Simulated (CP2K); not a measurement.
# UPBE/DZVP-MOLOPT-SR-GTH (core potential) run of CH6AlOSi (SMILES [CH3][Al][O][SiH3])

What is the vertical doublet–quartet gap of CH6AlOSi at UPBE/DZVP-MOLOPT-SR-GTH (core potential)? 

The calculation is run with CP2K 2026.2.

3 further runs of the same task are left out: 2 that didn't finish, 1 set aside as unsound or not needed.

### 1 The system as given

CH6AlOSi: 10 atoms, total charge 0, spin state doublet. SMILES: `[CH3][Al][O][SiH3]`. The shape is that of a PBE0-D4/def2-TZVP optimisation. This is one conformer, not always the lowest.

Bond lengths: C1–Al2 1.967 Å, Al2–O3 1.696 Å, O3–Si4 1.625 Å, C1–H5 1.095 Å, C1–H6 1.095 Å, C1–H7 1.091 Å, Si4–H8 1.489 Å, Si4–H9 1.487 Å, Si4–H10 1.488 Å. Some angles: C1–Al2–O3 116.4°, Al2–O3–Si4 163.5°, Al2–C1–H5 108.9°, Al2–C1–H6 109.0°, Al2–C1–H7 113.2°, O3–Si4–H8 111.1°, O3–Si4–H9 110.0°, O3–Si4–H10 110.0°, H5–C1–H6 107.8°, H5–C1–H7 108.9°.

### 2 A single-point energy at UPBE/DZVP-MOLOPT-SR-GTH (core potential)

Contents of molecule.xyz:

```xyz
10

C      0.243800     1.981800    -1.341400
Al     1.086500     0.300600    -0.766100
O      0.194200    -0.660700     0.309100
Si    -0.287900    -1.859400     1.294000
H     -0.701000     1.751800    -1.844500
H      0.014800     2.586100    -0.457700
H      0.869800     2.566000    -2.016900
H      0.686800    -2.984600     1.283800
H     -1.611000    -2.377800     0.854700
H     -0.413000    -1.355000     2.687900
```

Contents of qs.inp:

```
&global
    project_name qs
    run_type ENERGY
    print_level MEDIUM
&end global
&force_eval
    method Quickstep
    &dft
        basis_set_file_name BASIS_MOLOPT
        potential_file_name GTH_POTENTIALS
        multiplicity 2
        lsd T
        &qs
            method GPW
            eps_default 1.0E-10
        &end qs
        &mgrid
            cutoff 400
            rel_cutoff 50
            ngrids 4
        &end mgrid
        &poisson
            periodic NONE
            poisson_solver MULTIPOLE
        &end poisson
        &scf
            scf_guess ATOMIC
            eps_scf 1.0E-05
            max_scf 40
            &ot
                minimizer DIIS
                preconditioner FULL_ALL
            &end ot
            &outer_scf
                eps_scf 1.0E-05
                max_scf 2
            &end outer_scf
        &end scf
        &xc
            &xc_functional PBE
            &end xc_functional
        &end xc
        &print
            &moments
                periodic F
                reference COM
                max_moment 1
            &end moments
            &mo_cubes
                nlumo 2
                nhomo -1
                write_cube F
            &end mo_cubes
            &hirshfeld OFF
            &end hirshfeld
        &end print
    &end dft
    &subsys
        &cell
            abc 9.7 12.6 11.7
            periodic NONE
        &end cell
        &topology
            coord_file_name molecule.xyz
            coord_file_format XYZ
            &center_coordinates
            &end center_coordinates
        &end topology
        &kind C
            basis_set DZVP-MOLOPT-SR-GTH-q4
            potential GTH-PBE-q4
        &end kind
        &kind Al
            basis_set DZVP-MOLOPT-SR-GTH-q3
            potential GTH-PBE-q3
        &end kind
        &kind O
            basis_set DZVP-MOLOPT-SR-GTH-q6
            potential GTH-PBE-q6
        &end kind
        &kind Si
            basis_set DZVP-MOLOPT-SR-GTH-q4
            potential GTH-PBE-q4
        &end kind
        &kind H
            basis_set DZVP-MOLOPT-SR-GTH-q1
            potential GTH-PBE-q1
        &end kind
    &end subsys
&end force_eval
```

Run with:

```console
$ OMP_NUM_THREADS=1 cp2k.psmp -i qs.inp > qs.out 2>&1
```

The log of the run:

```text
CP2K| version string:                                       CP2K version 2026.2
 CP2K| Input file name                                                    qs.inp

 GLOBAL| Basis set file name                                        BASIS_MOLOPT
 GLOBAL| Potential file name                                      GTH_POTENTIALS
 GLOBAL| Coordinate file name                                       molecule.xyz
 GLOBAL| Method name                                                        CP2K
 GLOBAL| Project name                                                         qs
 GLOBAL| Run type                                                         ENERGY
 GLOBAL| FFT library                                                       FFTW3
 GLOBAL| Diagonalization library                                       ScaLAPACK
 GLOBAL| Global print level                                               MEDIUM
 GLOBAL| Total number of message passing processes                             1
 GLOBAL| Number of threads for this process                                    1
 GLOBAL| CPU model name                     Intel(R) Xeon(R) Processor @ 2.70GHz

 CELL| Volume [angstrom^3]:                                          1429.974000
 CELL| Vector a [angstrom]:       9.700     0.000     0.000   |a| =     9.700000
 CELL| Vector b [angstrom]:       0.000    12.600     0.000   |b| =    12.600000
 CELL| Vector c [angstrom]:       0.000     0.000    11.700   |c| =    11.700000
 CELL| Angle (b,c), alpha [degree]:                                    90.000000
 CELL| Angle (a,c), beta  [degree]:                                    90.000000
 CELL| Angle (a,b), gamma [degree]:                                    90.000000
 CELL| Numerically orthorhombic:                                             YES
 CELL| Periodicity                                                          NONE

 GENERATE|  Preliminary Number of Bonds generated:                             0
 GENERATE|  Achieved consistency in connectivity generation.

 PW_GRID| Information for grid number                                          1
 PW_GRID| Cutoff [a.u.]                                                     20.1
 PW_GRID| spherical cutoff:                                                   NO
 PW_GRID|   Bounds   1              0      49                Points:          50
 PW_GRID|   Bounds   2              0      49                Points:          50
 PW_GRID|   Bounds   3              0      49                Points:          50
 PW_GRID| Volume element (a.u.^3)  0.7720E-01     Volume (a.u.^3)      9649.9430
 PW_GRID| Grid span                                                    HALFSPACE

 DFT| Spin unrestricted (spin-polarized) Kohn-Sham calculation               UKS
 DFT| Multiplicity                                                             2
 DFT| Number of spin states                                                    2
 DFT| Charge                                                                   0
 DFT| Self-interaction correction (SIC)                                       NO
 DFT| Cutoffs: density                                              1.000000E-10
 DFT|          gradient                                             1.000000E-10
 DFT|          tau                                                  1.000000E-10
 DFT|          cutoff_smoothing_range                               0.000000E+00
 DFT| XC density smoothing                                                  NONE
 DFT| XC derivatives                                                          PW

 FUNCTIONAL| PBE:

 QS| Method:                                                                 GPW
 QS| Density plane wave grid type                        NON-SPHERICAL FULLSPACE
 QS| Number of grid levels:                                                    4
 QS| Density cutoff [a.u.]:                                                200.0
 QS| Multi grid cutoff [a.u.]: 1) grid level                               200.0
 QS|                           2) grid level                                66.7
 QS|                           3) grid level                                22.2
 QS|                           4) grid level                                 7.4
 QS| Grid level progression factor:                                          3.0
 QS| Relative density cutoff [a.u.]:                                        25.0
 QS| Interaction thresholds: eps_pgf_orb:                                1.0E-05
 QS|                         eps_filter_matrix:                          0.0E+00
 QS|                         eps_core_charge:                            1.0E-12
 QS|                         eps_rho_gspace:                             1.0E-10
 QS|                         eps_rho_rspace:                             1.0E-10
 QS|                         eps_gvg_rspace:                             1.0E-05
 QS|                         eps_ppl:                                    1.0E-02
 QS|                         eps_ppnl:                                   1.0E-07

 ATOMIC KIND INFORMATION

  1. Atomic kind: C                                     Number of atoms:       1

     Orbital Basis Set                                     DZVP-MOLOPT-SR-GTH-q4

       Number of orbital shell sets:                                           1
       Number of orbital shells:                                               5
       Number of primitive Cartesian functions:                                5
[... 193 lines left out ...]
                  Iteration          Convergence                     Energy [au]
[... 7 lines left out ...]
                                        Band Energy ::           -1.058732595430
[... 1 line left out ...]
                                   Potential Energy ::           -8.765493340062
[... 2 lines left out ...]
                                          XC Energy ::           -1.450183342358
[... 1 line left out ...]
                       Total Pseudopotential Energy ::          -11.978048809389
[... 1 line left out ...]
                    Nonlocal Pseudopotential Energy ::            0.838689377962
[... 28 lines left out ...]
 Energy components [Hartree]           Total Energy ::           -1.861153364138
[... 1 line left out ...]
                                     Kinetic Energy ::            0.692453408885
[... 2 lines left out ...]
                                        Core Energy ::           -2.745654507139
[... 1 line left out ...]
                                     Coulomb Energy ::            1.490423926650
[... 1 line left out ...]
                       Local Pseudopotential Energy ::           -3.961694608532
[... 22 lines left out ...]
                  Iteration          Convergence                     Energy [au]
[... 10 lines left out ...]
                                        Band Energy ::           -2.983128125584
[... 1 line left out ...]
                                   Potential Energy ::          -27.410650992749
[... 2 lines left out ...]
                                          XC Energy ::           -3.157392363346
[... 1 line left out ...]
                       Total Pseudopotential Energy ::          -37.943026860963
[... 1 line left out ...]
                    Nonlocal Pseudopotential Energy ::            1.277392822089
[... 28 lines left out ...]
 Energy components [Hartree]           Total Energy ::           -3.661911568709
[... 1 line left out ...]
                                     Kinetic Energy ::            1.409736465412
[... 2 lines left out ...]
                                        Core Energy ::           -5.690149137281
[... 1 line left out ...]
                                     Coulomb Energy ::            3.020806806821
[... 1 line left out ...]
                       Local Pseudopotential Energy ::           -8.006124475851
[... 21 lines left out ...]
                  Iteration          Convergence                     Energy [au]
[... 6 lines left out ...]
                                        Band Energy ::           -0.076317618391
[... 1 line left out ...]
                                   Potential Energy ::           -1.146615233463
[... 2 lines left out ...]
                                          XC Energy ::           -0.314218627334
[... 1 line left out ...]
                       Total Pseudopotential Energy ::           -1.238482237174
[... 1 line left out ...]
                    Nonlocal Pseudopotential Energy ::            0.000000000000
[... 48 lines left out ...]
  Decoupling Energy:                                               0.0044838940
[... 3 lines left out ...]
  Decoupling Energy:                                               0.0021650065
[... 3 lines left out ...]
  Decoupling Energy:                                               0.0002856500
[... 3 lines left out ...]
  Decoupling Energy:                                               0.0002338742
[... 3 lines left out ...]
  Decoupling Energy:                                               0.0002226702
[... 3 lines left out ...]
  Decoupling Energy:                                               0.0002650491
[... 3 lines left out ...]
  Decoupling Energy:                                               0.0002690815
[... 3 lines left out ...]
  Decoupling Energy:                                               0.0002756859
[... 3 lines left out ...]
  Decoupling Energy:                                               0.0002801093
[... 3 lines left out ...]
  Decoupling Energy:                                               0.0002835060
[... 3 lines left out ...]
  Decoupling Energy:                                               0.0002853648
[... 3 lines left out ...]
  Decoupling Energy:                                               0.0002862601
[... 3 lines left out ...]
  Decoupling Energy:                                               0.0002865441
[... 3 lines left out ...]
  Decoupling Energy:                                               0.0002866534
[... 3 lines left out ...]
  Decoupling Energy:                                               0.0002866998
    29 OT DIIS     0.15E+00   16.6     0.00002191       -31.2604553747 -4.96E-07
  Decoupling Energy:                                               0.0002866827
    30 OT DIIS     0.15E+00   13.1     0.00001853       -31.2604557477 -3.73E-07
  Decoupling Energy:                                               0.0002866893
    31 OT DIIS     0.15E+00   11.3     0.00001537       -31.2604560409 -2.93E-07
  Decoupling Energy:                                               0.0002866876
    32 OT DIIS     0.15E+00   12.8     0.00001233       -31.2604562572 -2.16E-07
  Decoupling Energy:                                               0.0002866869
    33 OT DIIS     0.15E+00   12.2     0.00000983       -31.2604563781 -1.21E-07

  *** SCF run converged in    33 steps ***

  Electronic density on regular grids:        -23.0000000004       -0.0000000004
  Core density on regular grids:               22.9999999976       -0.0000000024
  Total charge density on r-space grids:       -0.0000000028
  Total charge density g-space grids:          -0.0000000028

  Overlap energy of the core charge distribution:               0.00000089377713
  Self energy of the core charge distribution:                -79.22394702259902
  Core Hamiltonian energy:                                     22.58823504727159
  Hartree energy:                                              34.77908065073485
  Exchange-correlation energy:                                 -9.40382594730818

  Total energy:                                               -31.26045637812363

  outer SCF iter =    1 RMS gradient =   0.98E-05 energy =        -31.2604563781
  outer SCF loop converged in   1 iterations or   33 steps

  Integrated spin density:                                          1.0000000000
  Integrated absolute spin density:                                 1.0428420802
  Ideal and single determinant S**2 :                    0.750000       0.752702

 !-----------------------------------------------------------------------------!
                     Mulliken Population Analysis

 #  Atom  Element  Kind  Atomic population (alpha,beta) Net charge  Spin moment
       1     C        1         2.285404     2.122355    -0.407759     0.163049
       2     Al       2         1.654177     0.837612     0.508211     0.816566
       3     O        3         3.253874     3.239584    -0.493457     0.014290
[... 6 lines of this table left out ...]
      10     H        5         0.474160     0.473756     0.052083     0.000404
 # Total charge and spin       12.000000    11.000000     0.000000     1.000000

 !-----------------------------------------------------------------------------!

 ELECTRIC/MAGNETIC MOMENTS
  Reference Point [Bohr]             10.21420044     11.63104509     10.52728517
  Charges
    Electronic=    -23.00000000    Core=    23.00000000    Total=     0.00000000
  Dipoles are based on the traditional operator.
  Dipole moment [Debye]
    X=  0.4350580E+00 Y=  0.7657691E+00 Z= -0.7312881E+00  Total=      1.1447533

  Eigenvalues of the occupied subspace spin            1
 ---------------------------------------------
      -0.88033915     -0.61657387     -0.49146010     -0.39078307
      -0.35549696     -0.35531811     -0.33221874     -0.33159456
      -0.29050449     -0.26482426     -0.26340856     -0.16097912
 Fermi Energy [eV] :   -4.380465

  Eigenvalues of the occupied subspace spin            2
 ---------------------------------------------
      -0.87800983     -0.61134119     -0.48976370     -0.38792875
      -0.35318515     -0.35277834     -0.33164871     -0.32931065
      -0.27480749     -0.26264716     -0.26088199
 Fermi Energy [eV] :   -7.098960

  Using OT eigensolver for additional unoccupied orbitals spin            1
  Lowest Eigenvalues of the unoccupied subspace spin            1
 -----------------------------------------------------
 OT| Eigensolver reached convergence in 181 iterations
      -0.06237113     -0.00848593

  Using OT eigensolver for additional unoccupied orbitals spin            2
  Lowest Eigenvalues of the unoccupied subspace spin            2
 -----------------------------------------------------
 OT| Eigensolver reached convergence in 191 iterations
      -0.09197167     -0.03007997

 HOMO - LUMO gap [eV] :    2.683260
 HOMO - LUMO gap [eV] :    4.596283

 ENERGY| Total FORCE_EVAL ( QS ) energy [hartree]            -31.260456378123628

 MEMORY| Estimated peak process memory [MiB]                                1406

 -------------------------------------------------------------------------------
 ----                             MULTIGRID INFO                            ----
 -------------------------------------------------------------------------------
 count for grid        1:          17518          cutoff [a.u.]          200.00
 count for grid        2:          14935          cutoff [a.u.]           66.67
 count for grid        3:          10841          cutoff [a.u.]           22.22
 count for grid        4:           2214          cutoff [a.u.]            7.41
 total gridlevel count  :          45508

 -------------------------------------------------------------------------------
 -                                                                             -
 -                                T I M I N G                                  -
 -                                                                             -
 -------------------------------------------------------------------------------
 SUBROUTINE                       CALLS  ASD         SELF TIME        TOTAL TIME
                                MAXIMUM       AVERAGE  MAXIMUM  AVERAGE  MAXIMUM
 CP2K                                 1  1.0    0.103    0.103  431.822  431.822
 qs_energies                          1  2.0    0.000    0.000  429.109  429.109
 scf_env_do_scf                       1  3.0    0.000    0.000  418.983  418.983
 scf_env_do_scf_inner_loop           33  4.0    0.006    0.006  402.370  402.370
 qs_ks_update_qs_env                 34  5.0    0.001    0.001  355.632  355.632
 rebuild_ks_matrix                   33  6.0    0.000    0.000  355.621  355.621
 qs_ks_build_kohn_sham_matrix        33  7.0    0.018    0.018  355.621  355.621
 qs_vxc_create                       33  8.0    0.005    0.005  282.273  282.273
 xc_vxc_pw_create                    33  9.0    7.749    7.749  282.269  282.269
 fft_wrap_pw1pw2                   1100 10.4    0.079    0.079  267.993  267.993
 fft_wrap_pw1pw2_200                698 11.9   26.380   26.380  260.251  260.251
 xc_pw_derive                       396 11.0    0.022    0.022  178.397  178.397
 xc_rho_set_and_dset_create          33 10.0    6.313    6.313  143.155  143.155
 xc_pw_divergence                    66 10.0    0.010    0.010  125.889  125.889
 fft3d_s                           1101 12.4   92.653   92.653   92.756   92.756
 -------------------------------------------------------------------------------

 -------------------------------------------------------------------------------
```

It took 7.2 min on 1 thread of Intel Xeon at 2.70GHz, shared host; peak memory 1.4 GiB.

(Part 1 of 2 ends here.)
